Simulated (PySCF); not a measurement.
# UB2PLYP/STO-3G run of GeH2Cl (SMILES [Cl][GeH2])

What is the vertical ionisation energy of GeH2Cl at UB2PLYP/STO-3G? Input form: a Python script.

The results are computed with PySCF 2.14.0.

7 further runs of the same task are left out: 7 set aside as unsound or not needed.

### 1 Starting point

The species is GeH2Cl (4 atoms), meant as a doublet with charge 0. SMILES: `[Cl][GeH2]`. The coordinates come from a PBE0-D4/def2-TZVP relaxation.

Bond lengths: Cl1–Ge2 2.156 Å, Ge2–H3 1.546 Å, Ge2–H4 1.546 Å. Angles: Cl1–Ge2–H3 106.8°, Cl1–Ge2–H4 106.8°, H3–Ge2–H4 112.3°.

### 2 The energy at UB2PLYP/STO-3G

The input, calc.py:

```python
from pyscf import gto, dft, mp

mol = gto.M(
    atom=[
    ('Cl', (-1.562900, 0.305200, 0.993500)),
    ('Ge', (0.106700, -0.451100, -0.141600)),
    ('H', (0.072700, 0.259600, -1.514200)),
    ('H', (1.383400, -0.113700, 0.662300)),
],
    spin=1,
    basis='sto-3g',
    max_memory=1860,
    verbose=4,
)

myscf = dft.UKS(mol)
myscf.xc = '0.53*HF + 0.47*B88, 0.73*LYP'
myscf.conv_tol = 1e-10
myscf.grids.level = 5
myscf.kernel()
if not myscf.converged:
    myscf = myscf.newton().run(myscf.mo_coeff, myscf.mo_occ)

pt = mp.MP2(myscf, frozen=14).run()
energy = myscf.e_tot + 0.27 * pt.e_corr
print('PT2 part  %.8f' % (0.27 * pt.e_corr))
print('Final energy', energy)
```

Launch:

```
$ OMP_NUM_THREADS=1 python calc.py
```

The program printed:

```text
PySCF version 2.14.0

[INPUT] num. atoms = 4
[INPUT] num. electrons = 51
[INPUT] charge = 0
[INPUT] spin (= nelec alpha-beta = 2S) = 1
[INPUT] symmetry False subgroup None
[INPUT] Mole.unit = angstrom
[INPUT] Symbol           X                Y                Z      unit          X                Y                Z       unit  Magmom
[INPUT]  1 Cl    -1.562900000000   0.305200000000   0.993500000000 AA   -2.953452960083   0.576744413217   1.877442904755 Bohr   0.0
[INPUT]  2 Ge     0.106700000000  -0.451100000000  -0.141600000000 AA    0.201633777491  -0.852455454791  -0.267585219238 Bohr   0.0
[INPUT]  3 H      0.072700000000   0.259600000000  -1.514200000000 AA    0.137383089256   0.490572901937  -2.861423297816 Bohr   0.0
[INPUT]  4 H      1.383400000000  -0.113700000000   0.662300000000 AA    2.614247120723  -0.214861860363   1.251565612299 Bohr   0.0

[... 43 lines left out ...]
WARN: HOMO -0.373286716746398 >= LUMO -0.373286716746401
[... 42 lines left out ...]
converged SCF energy = -2508.91517148678  <S^2> = 0.75079878  2S+1 = 2.0007986
[... 1 line left out ...]
******** <class 'pyscf.mp.ump2.UMP2'> ********
nocc = (np.int64(12), np.int64(11)), nmo = (15, 15)
frozen orbitals 14
E(UMP2) = -2508.96166031054  E_corr = -0.0464888237635739
E(SCS-UMP2) = -2508.96779445405  E_corr = -0.0526229672693352
E_corr(same-spin) = -0.0036503322080232
E_corr(oppo-spin) = -0.0428384915555507
PT2 part  -0.01255198
Final energy -2508.9277234691963
```

It took 6 s on 1 thread of Arm Neoverse V1, shared host; peak memory 0.25 GiB.

### 3 The singlet cation, same level

The input, run.py:

```python
from pyscf import gto, dft, mp

system = gto.Mole()
system.atom = '''
Cl  -1.562900   0.305200   0.993500
Ge   0.106700  -0.451100  -0.141600
H    0.072700   0.259600  -1.514200
H    1.383400  -0.113700   0.662300
'''
system.basis = 'sto-3g'
system.verbose = 4
system.charge = 1
system.max_memory = 1860
system.build()

mf = dft.RKS(system, xc='0.53*HF + 0.47*B88, 0.73*LYP')
mf.conv_tol = 1e-10
mf.grids.level = 5
mf.kernel()
if not mf.converged:
    mf = mf.newton().run(mf.mo_coeff, mf.mo_occ)

pt = mp.MP2(mf, frozen=14).run()
etot = mf.e_tot + 0.27 * pt.e_corr
print('PT2 part  %.8f' % (0.27 * pt.e_corr))
print('E(%s) = %.9f' % ('B2PLYP', etot))
```

Launch:

```
$ OMP_NUM_THREADS=1 python run.py
```

The program printed:

```text
PySCF version 2.14.0

[INPUT] num. atoms = 4
[INPUT] num. electrons = 50
[INPUT] charge = 1
[INPUT] spin (= nelec alpha-beta = 2S) = 0
[INPUT] symmetry False subgroup None
[INPUT] Mole.unit = angstrom
[INPUT] Symbol           X                Y                Z      unit          X                Y                Z       unit  Magmom
[INPUT]  1 Cl    -1.562900000000   0.305200000000   0.993500000000 AA   -2.953452960083   0.576744413217   1.877442904755 Bohr   0.0
[INPUT]  2 Ge     0.106700000000  -0.451100000000  -0.141600000000 AA    0.201633777491  -0.852455454791  -0.267585219238 Bohr   0.0
[INPUT]  3 H      0.072700000000   0.259600000000  -1.514200000000 AA    0.137383089256   0.490572901937  -2.861423297816 Bohr   0.0
[INPUT]  4 H      1.383400000000  -0.113700000000   0.662300000000 AA    2.614247120723  -0.214861860363   1.251565612299 Bohr   0.0

[... 62 lines left out ...]
converged SCF energy = -2508.64844952449
[... 1 line left out ...]
******** <class 'pyscf.mp.mp2.RMP2'> ********
nocc = 11, nmo = 15
frozen orbitals 14
E(RMP2) = -2508.72386526857  E_corr = -0.0754157440842182
E(SCS-RMP2) = -2508.73079479804  E_corr = -0.0823452735499026
E_corr(same-spin) = -0.00940802232826064
E_corr(oppo-spin) = -0.0660077217559575
PT2 part  -0.02036225
E(B2PLYP) = -2508.668811775
```

Wall time 3.6 s (1 thread of Arm Neoverse V1, shared host); peak memory 0.24 GiB.

### 4 Summary of results

At UB2PLYP/STO-3G, 14 core orbitals frozen:

```
                                                                quantity           value
                                            doublet GeH2Cl: total energy  -2508.92772 Eh
                                doublet GeH2Cl: dipole moment (SCF part)          2.82 D
doublet GeH2Cl: HOMO energy (SCF part's orbitals) (highest over α and β)        -5.52 eV
 doublet GeH2Cl: LUMO energy (SCF part's orbitals) (lowest over α and β)         0.90 eV
                                                    doublet GeH2Cl: ⟨S²⟩           0.751
                                            singlet cation: total energy  -2508.66881 Eh
                       singlet cation: HOMO energy (SCF part's orbitals)       -15.23 eV
                       singlet cation: LUMO energy (SCF part's orbitals)        -8.86 eV
                     singlet cation: HOMO–LUMO gap (SCF part's orbitals)         6.37 eV
                      vertical ionisation energy (to the singlet cation)        7.045 eV
```

What this shows: The vertical ionisation energy comes to 7.05 eV (680 kJ/mol). Only the singlet of the ionised species was computed; a triplet could lie lower. In a minimal basis such a difference can be off by several eV, whatever the method.
